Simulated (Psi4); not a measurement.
# CdH2O2 (Cd(OH)2): HF/def2-TZVPP (core potential, sweep point 4), part 2 of 2

Psi4 1.11. The steps go on from the part before.

## 3. The distorted shape at the same level

Contents of cdh2o2.py:

```python
import psi4

psi4.set_memory(1600000000)
psi4.set_num_threads(1)
psi4.core.set_output_file('run.log', False)

geom = psi4.geometry("""
0 1
Cd     0.014426    -0.015892    -0.378396
O      0.012050     0.026000     1.916220
H     -0.384340     0.844150     2.224620
O     -0.021654    -0.033962    -2.290706
H      0.380706    -0.841232    -2.619076
units angstrom
symmetry c1
""")

psi4.set_options({
    'puream': True,
    'scf_type': 'pk',
})

result = psi4.energy("scf/def2-TZVPP")
print(f'total energy {result:.8f} hartree = {result * 27.211386:.5f} eV')
for k, v in sorted(psi4.core.scalar_variables().items()):
    print(f'{k:45s} {v:18.10f}')
```

On the command line:

```console
$ python cdh2o2.py
```

run.log:

```text
=> Loading Basis Set <=

    Name: DEF2-TZVPP
    Role: ORBITAL
    Keyword: BASIS

    !!!  WARNING: ECP capability is in beta. Please check occupations closely.  !!!

         ---------------------------------------------------------
                                   SCF
                              RHF Reference
                        1 Threads,   1525 MiB Core
         ---------------------------------------------------------

  ==> Geometry <==

    Molecular point group: c1
    Full point group: C1

    Geometry (in Angstrom), charge = 0, multiplicity = 1:

       Center              X                  Y                   Z               Mass
    ------------   -----------------  -----------------  -----------------  -----------------
         CD           0.004379999339    -0.002812572852    -0.043811599949   113.903365090000
         O            0.002003999339     0.039079427148     2.250804400051    15.994914619570
         H           -0.394386000661     0.857229427148     2.559204400051     1.007825032230
         O           -0.031700000661    -0.020882572852    -1.956121599949    15.994914619570
         H            0.370659999339    -0.828152572852    -2.284491599949     1.007825032230

  Running in c1 symmetry.

  Rotational constants: A =     11.07242  B =      0.10906  C =      0.10800 [cm^-1]
  Rotational constants: A = 331942.90046  B =   3269.47709  C =   3237.80727 [MHz]
  Nuclear repulsion =  108.162350096190821

  Charge       = 0
  Multiplicity = 1
  Electrons    = 38
  Nalpha       = 19
  Nbeta        = 19

  ==> Algorithm <==

  SCF Algorithm Type is PK.
  DIIS enabled.
  MOM disabled.
  Fractional occupation disabled.
  Guess Type is SAD.
  Energy threshold   = 1.00e-06
  Density threshold  = 1.00e-06
  Integral threshold = 1.00e-12

  ==> Primary Basis <==

  Basis Set: DEF2-TZVPP
    Blend: DEF2-TZVPP
    Number of shells: 50
    Number of basis functions: 146
    Number of Cartesian functions: 173
    Spherical Harmonics?: true
    Max angular momentum: 4

  Core potential: DEF2-TZVPP
    Number of shells: 4
    Number of ECP primitives: 14
    Number of ECP core electrons: 28
    Max angular momentum: 3

  ==> Integral Setup <==

  Using in-core PK algorithm.
   Calculation information:
      Number of atoms:                   5
      Number of AO shells:              50
      Number of primitives:             79
      Number of atomic orbitals:       173
      Number of basis functions:       146

      Integral cutoff                 1.00e-12
      Number of threads:                 1

  Performing in-core PK
  Using 115165092 doubles for integral storage.
  We computed 621664 shell quartets total.
  Whereas there are 813450 unique shell quartets.

  ==> DiskJK: Disk-Based J/K Matrices <==

    J tasked:                  Yes
    K tasked:                  Yes
    wK tasked:                  No
    Memory [MiB]:             1144
    Schwarz Cutoff:          1E-12

  Minimum eigenvalue in the overlap matrix is 2.6192316074E-03.
  Reciprocal condition number of the overlap matrix is 5.0228130771E-04.
    Using symmetric orthogonalization.

  ==> Pre-Iterations <==

  SCF Guess: Superposition of Atomic Densities via on-the-fly atomic UHF (no occupation information).

   -------------------------
    Irrep   Nso     Nmo
   -------------------------
     A        146     146
   -------------------------
    Total     146     146
   -------------------------

  ==> Iterations <==

                        Total Energy        Delta E     RMS |[F,P]|

   @RHF iter SAD:  -315.88466408627505   -3.15885e+02   0.00000e+00
   @RHF iter   1:  -317.46557860355961   -1.58091e+00   6.01557e-03 DIIS/ADIIS
   @RHF iter   2:  -317.57667272971719   -1.11094e-01   5.35246e-03 DIIS/ADIIS
   @RHF iter   3:  -317.78964291895090   -2.12970e-01   3.63153e-04 DIIS/ADIIS
   @RHF iter   4:  -317.79197683498717   -2.33392e-03   1.96089e-04 DIIS/ADIIS
   @RHF iter   5:  -317.79269236399659   -7.15529e-04   8.05463e-05 DIIS
   @RHF iter   6:  -317.79286050582374   -1.68142e-04   2.96222e-05 DIIS
   @RHF iter   7:  -317.79288187392791   -2.13681e-05   1.06821e-05 DIIS
   @RHF iter   8:  -317.79288525026163   -3.37633e-06   3.53127e-06 DIIS
   @RHF iter   9:  -317.79288571328141   -4.63020e-07   1.21513e-06 DIIS
   @RHF iter  10:  -317.79288576200128   -4.87199e-08   3.92613e-07 DIIS
  Energy and wave function converged.

  ==> Post-Iterations <==

    Orbital Energies [Eh]
    ---------------------

    Doubly Occupied:

       1A    -20.531470     2A    -20.493705     3A     -4.867462
       4A     -3.239240     5A     -3.238259     6A     -3.231747
       7A     -1.282797     8A     -1.214503     9A     -0.798798
      10A     -0.792180    11A     -0.792094    12A     -0.789729
      13A     -0.785910    14A     -0.607103    15A     -0.560860
      16A     -0.477685    17A     -0.472627    18A     -0.422191
      19A     -0.417809

    Virtual:

      20A      0.028586    21A      0.061592    22A      0.072322
      23A      0.139676    24A      0.201950    25A      0.242950
      26A      0.259269    27A      0.333539    28A      0.336195
      29A      0.536401    30A      0.543688    31A      0.582748
      32A      0.583486    33A      0.605491    34A      0.606226
      35A      0.637953    36A      0.686286    37A      0.698995
      38A      0.718261    39A      0.743256    40A      0.772778
      41A      0.773129    42A      0.853162    43A      0.933732
      44A      0.945608    45A      0.976993    46A      1.027713
      47A      1.068040    48A      1.156928    49A      1.416812
      50A      1.460222    51A      1.641637    52A      1.660454
      53A      1.765718    54A      1.896421    55A      1.905748
      56A      1.906334    57A      1.907806    58A      1.926716
      59A      1.986495    60A      2.077286    61A      2.104273
      62A      2.106981    63A      2.126423    64A      2.164314
      65A      2.173021    66A      2.185186    67A      2.201469
      68A      2.238743    69A      2.355488    70A      2.419168
      71A      2.639581    72A      2.720527    73A      2.726862
      74A      2.734189    75A      2.789199    76A      2.799587
      77A      2.873443    78A      3.015200    79A      3.025183
      80A      3.061895    81A      3.137956    82A      3.230640
      83A      3.361574    84A      3.521832    85A      3.553972
      86A      3.579747    87A      3.600305    88A      3.706390
      89A      3.744772    90A      3.798330    91A      3.917753
      92A      3.955218    93A      4.008881    94A      4.076825
      95A      4.328921    96A      4.375498    97A      4.377234
      98A      4.390902    99A      4.598564   100A      4.618643
     101A      5.209472   102A      5.246739   103A      5.537007
     104A      5.620151   105A      5.666309   106A      5.673230
     107A      5.773941   108A      5.779790   109A      5.800354
     110A      5.800979   111A      5.826712   112A      5.859576
     113A      5.928601   114A      5.938044   115A      5.983570
     116A      6.001871   117A      6.232149   118A      6.621628
     119A      6.636177   120A      6.637367   121A      6.637377
     122A      6.643275   123A      6.643574   124A      6.645479
     125A      6.648048   126A      6.690089   127A      6.877198
     128A      6.927423   129A      6.974257   130A      6.978410
     131A      7.007531   132A      7.007693   133A      7.087416
     134A      7.126480   135A      7.138800   136A      7.169844
     137A      7.189219   138A      7.471724   139A      7.679183
     140A      7.711777   141A      7.843373   142A      7.873197
     143A     36.342885   144A     44.907334   145A     45.032536
     146A    115.474821

    Final Occupation by Irrep:
              A
    DOCC [    19 ]
    NA   [    19 ]
    NB   [    19 ]

  @RHF Final Energy:  -317.79288576200128

   => Energetics <=

    Nuclear Repulsion Energy =            108.1623500961908206
    One-Electron Energy =                -721.8780543612695055
    Two-Electron Energy =                 295.9228185030773943
    Total Energy =                       -317.7928857620012764

Computation Completed

Properties will be evaluated at   0.000000,   0.000000,   0.000000 [a0]

Properties computed using the SCF density matrix

 Multipole Moments:

 ------------------------------------------------------------------------------------
     Multipole            Electronic (a.u.)      Nuclear  (a.u.)        Total (a.u.)
 ------------------------------------------------------------------------------------

 L = 1.  Multiply by 2.5417464519 to convert [e a0] to [Debye]
 Dipole X            :          0.3800390           -0.3282341            0.0518049
 Dipole Y            :         -0.2699137            0.2237440           -0.0461697
 Dipole Z            :         -3.9885663            3.3182517           -0.6703145
 Magnitude           :                                                    0.6738968

 ------------------------------------------------------------------------------------

	total time  =          6 seconds =       0.10 minutes
```

The script printed:

```text
total energy -317.79288576 hartree = -8647.58488 eV
CURRENT ENERGY                                   -317.7928857620
CURRENT REFERENCE ENERGY                         -317.7928857620
DD SOLVATION ENERGY                                 0.0000000000
HF KINETIC ENERGY                                 215.4287502496
HF POTENTIAL ENERGY                              -533.2216360116
HF TOTAL ENERGY                                  -317.7928857620
HF VIRIAL RATIO                                     2.4751646908
NUCLEAR REPULSION ENERGY                          108.1623500962
ONE-ELECTRON ENERGY                              -721.8780543613
PCM POLARIZATION ENERGY                             0.0000000000
PE ENERGY                                           0.0000000000
SCF ITERATION ENERGY                             -317.7928857620
SCF ITERATIONS                                     10.0000000000
SCF TOTAL ENERGY                                 -317.7928857620
TWO-ELECTRON ENERGY                               295.9228185031
```

Run time: 6.3 s. Hardware: 1 thread of Intel Xeon 6975P-C (Granite Rapids), shared host; peak memory 1.1 GiB.

## 4. Outcome

The summary covers parts 1 to 2.

Level: HF/def2-TZVPP (core potential, sweep point 4).

| quantity | value |
| --- | --- |
| first shape: total energy | -317.81500 Eh |
| first shape: dipole moment | 0.11 D |
| first shape: HOMO energy | -12.04 eV |
| first shape: LUMO energy | 1.53 eV |
| first shape: HOMO–LUMO gap | 13.57 eV |
| distorted shape: total energy | -317.79289 Eh |
| distorted shape: dipole moment | 1.71 D |
| distorted shape: HOMO energy | -11.37 eV |
| distorted shape: LUMO energy | 0.78 eV |
| distorted shape: HOMO–LUMO gap | 12.15 eV |
| energy change with the Cd1–O2 bond stretched from 1.912 to 2.295 Å | 0.602 eV |

In words: With the Cd1–O2 bond stretched from 1.912 to 2.295 Å the energy rises by 0.60 eV (58.1 kJ/mol). The first shape isn't relaxed at this level, so the change isn't measured from a minimum.
